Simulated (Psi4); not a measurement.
**Si2H5OF (SMILES O[SiH](F)[SiH3]) at B3LYP/6-31G(d) (Cartesian functions)**

What is the energy change on altering one bond length of Si2H5OF at B3LYP/6-31G* (Cartesian functions)? 

The calculation is run with Psi4 1.11.

### Step 1. The system as given

The species is Si2H5OF (9 atoms), meant as a singlet with charge 0. As SMILES, `O[SiH](F)[SiH3]`. Geometry: relaxed at PBE0-D4/def2-TZVP. This is one conformer, not always the lowest.

Bond lengths: O1–Si2 1.636 Å, Si2–F3 1.603 Å, Si2–Si4 2.339 Å, O1–H5 0.959 Å, Si2–H6 1.488 Å, Si4–H7 1.487 Å, Si4–H8 1.487 Å, Si4–H9 1.486 Å. Some angles: O1–Si2–F3 110.2°, O1–Si2–Si4 106.9°, F3–Si2–Si4 109.3°, O1–Si2–H6 110.6°, F3–Si2–H6 105.0°, Si4–Si2–H6 114.9°, Si2–O1–H5 118.9°, Si2–Si4–H7 109.6°, Si2–Si4–H8 109.5°, Si2–Si4–H9 110.3°.

### Step 2. Energy and gradient at B3LYP/6-31G(d) (Cartesian functions)

Input file input.dat:

```
memory 2200 MB

molecule {
  0 1
  O     -0.392500    -0.610800     1.768100
  Si    -0.831500    -0.160600     0.257700
  F     -1.775600     1.133800     0.319400
  Si     1.135000     0.371100    -0.891700
  H     -1.050500    -1.005600     2.343000
  H     -1.664600    -1.215400    -0.380600
  H      0.798700     0.860600    -2.255200
  H      1.981700    -0.845200    -1.013900
  H      1.887800     1.425600    -0.163800
  units angstrom
  symmetry c1
  no_reorient
  no_com
}

set reference rks
set puream false
set e_convergence 1e-09
set d_convergence 1e-08
set scf_type pk
set dft_radial_points 99
set dft_spherical_points 590

E = gradient('b3lyp/6-31G*')
print_variables()
```

Started as:

```sh
$ psi4 -i input.dat -o output.dat -n 1
```

output.dat, shortened:

```text
[...]
  Running in c1 symmetry.
[...]
  Nuclear repulsion =  227.836453995710258
[...]
  Multiplicity = 1
[...]
  Nalpha       = 25
  Nbeta        = 25
[...]
    Number of basis functions: 78
[...]
   @RKS iter   1:  -756.94820221718169   -4.30968e-01   9.29223e-03 ADIIS/DIIS
[...]
   @RKS iter  11:  -757.15029254457886   -2.95586e-12   5.89852e-09 DIIS
[...]
    Orbital Energies [Eh]
    ---------------------
    Doubly Occupied:
       1A    -66.182634     2A    -66.121448     3A    -24.684445
       4A    -19.164984     5A     -5.326072     6A     -5.277495
       7A     -3.686651     8A     -3.684854     9A     -3.683141
      10A     -3.635556    11A     -3.635502    12A     -3.635255
      13A     -1.175509    14A     -1.018646    15A     -0.589633
      16A     -0.534119    17A     -0.504100    18A     -0.447044
      19A     -0.433030    20A     -0.405768    21A     -0.363205
      22A     -0.355023    23A     -0.353088    24A     -0.338727
      25A     -0.291559
[...]
  @RKS Final Energy:  -757.15029254457886
   => Energetics <=
    Nuclear Repulsion Energy =            227.8364539957102579
    One-Electron Energy =               -1502.6948607608289876
    Two-Electron Energy =                 568.4372142516750728
    DFT Exchange-Correlation Energy =     -50.7291000311353173
    Empirical Dispersion Energy =           0.0000000000000000
    VV10 Nonlocal Energy =                  0.0000000000000000
    Total Energy =                       -757.1502925445788605
[...]
 Multipole Moments:
 ------------------------------------------------------------------------------------
     Multipole            Electronic (a.u.)      Nuclear  (a.u.)        Total (a.u.)
 ------------------------------------------------------------------------------------
 L = 1.  Multiply by 2.5417464519 to convert [e a0] to [Debye]
 Dipole X            :         24.2156403          -24.4120490           -0.1964087
 Dipole Y            :        -14.7043805           14.1442221           -0.5601583
 Dipole Z            :        -12.4385602           12.6099535            0.1713932
 Magnitude           :                                                    0.6178425
[...]
  -Total Gradient:
     Atom            X                  Y                   Z
    ------   -----------------  -----------------  -----------------
       1       -0.010532315726     0.000613829542    -0.006767694161
       2       -0.002507004719     0.003626221040     0.010539423815
       3        0.007294659620    -0.009749516731    -0.000239009945
       4        0.001503421672     0.001127144237    -0.001045790059
       5        0.006262322303     0.003497581338    -0.005042034998
       6        0.000059149513     0.001482252377     0.001127767046
       7       -0.000520484182    -0.000305225704     0.000677173847
       8       -0.000841240385     0.000133875821     0.000439130825
       9       -0.000702758180    -0.000387842213     0.000298015037
[...]
```

Wall time 13 s (1 thread of AMD EPYC 9R45 (Zen 5), shared host); peak memory 1.2 GiB.

### Step 3. The distorted shape: a single-point energy at B3LYP/6-31G(d) (Cartesian functions)

Input file job.dat:

```
memory 2200 mb

molecule {
  0 1
  O
  Si 1 1.636065
  F 2 1.60331 1 110.15924
  Si 2 2.339006 3 109.29643 1 -117.16473
  H 1 0.958823 2 118.86173 3 71.48264
  H 2 1.48798 3 105.01799 1 119.06696
  H 4 1.487226 2 109.58651 6 59.96519
  H 4 1.487017 7 108.82201 2 119.66221
  H 4 1.709 8 109.40302 7 -119.32437
  units angstrom
  symmetry c1
}

set {
  basis                6-31G*
  reference            rks
  puream               false
  e_convergence        1e-09
  d_convergence        1e-08
  scf_type             pk
  dft_radial_points    99
  dft_spherical_points 590
}

e, wfn = energy('b3lyp', return_wfn=True)
```

Started as:

```sh
$ psi4 -n 1 job.dat job.out
```

job.out, shortened:

```text
[...]
  Running in c1 symmetry.
[...]
  Nuclear repulsion =  226.960609881574669
[...]
  Multiplicity = 1
[...]
  Nalpha       = 25
  Nbeta        = 25
[...]
    Number of basis functions: 78
[...]
   @RKS iter   1:  -756.93622262100996   -4.70514e-01   9.29028e-03 ADIIS/DIIS
[...]
   @RKS iter  11:  -757.13831612107151   -2.61480e-12   3.78389e-09 DIIS
[...]
    Orbital Energies [Eh]
    ---------------------
    Doubly Occupied:
       1A    -66.185466     2A    -66.135788     3A    -24.685945
       4A    -19.166256     5A     -5.328780     6A     -5.288199
       7A     -3.689341     8A     -3.687563     9A     -3.685904
      10A     -3.646725    11A     -3.646275    12A     -3.645972
      13A     -1.176935    14A     -1.019890    15A     -0.590268
      16A     -0.529727    17A     -0.505062    18A     -0.448500
      19A     -0.434115    20A     -0.406896    21A     -0.364287
      22A     -0.356815    23A     -0.340842    24A     -0.335733
      25A     -0.292989
[...]
  @RKS Final Energy:  -757.13831612107151
   => Energetics <=
    Nuclear Repulsion Energy =            226.9606098815746691
    One-Electron Energy =               -1500.8131888249954500
    Two-Electron Energy =                 567.4039173681259172
    DFT Exchange-Correlation Energy =     -50.6896545457767900
    Empirical Dispersion Energy =           0.0000000000000000
    VV10 Nonlocal Energy =                  0.0000000000000000
    Total Energy =                       -757.1383161210715116
[...]
 Multipole Moments:
 ------------------------------------------------------------------------------------
     Multipole            Electronic (a.u.)      Nuclear  (a.u.)        Total (a.u.)
 ------------------------------------------------------------------------------------
 L = 1.  Multiply by 2.5417464519 to convert [e a0] to [Debye]
 Dipole X            :         -3.2217198            2.6045647           -0.6171551
 Dipole Y            :         -4.8130156            5.1212066            0.3081910
 Dipole Z            :         -0.3098207            0.0951415           -0.2146792
 Magnitude           :                                                    0.7224606
[...]
```

It took 9.9 s on 1 thread of AMD EPYC 9R45 (Zen 5), shared host; peak memory 1.2 GiB.

### Step 4. Outcome

Level: B3LYP/6-31G* (Cartesian functions).

| quantity | value |
| --- | --- |
| first shape: total energy | -757.15029 Eh |
| first shape: dipole moment | 1.57 D |
| first shape: HOMO energy | -7.93 eV |
| first shape: LUMO energy | 0.11 eV |
| first shape: HOMO–LUMO gap | 8.04 eV |
| first shape: largest force on an atom | 0.645 eV/Å |
| distorted shape: total energy | -757.13832 Eh |
| distorted shape: dipole moment | 1.84 D |
| distorted shape: HOMO energy | -7.97 eV |
| distorted shape: LUMO energy | -0.19 eV |
| distorted shape: HOMO–LUMO gap | 7.79 eV |
| energy change with the Si4–H9 bond stretched from 1.486 to 1.709 Å | 0.326 eV |

**Reading.** With the Si4–H9 bond stretched from 1.486 to 1.709 Å the energy rises by 0.33 eV (31.4 kJ/mol). The first shape isn't relaxed at this level, so the change isn't measured from a minimum. The largest force (first shape) is 0.64 eV/Å: the shape isn't a stationary point for this species at this level.
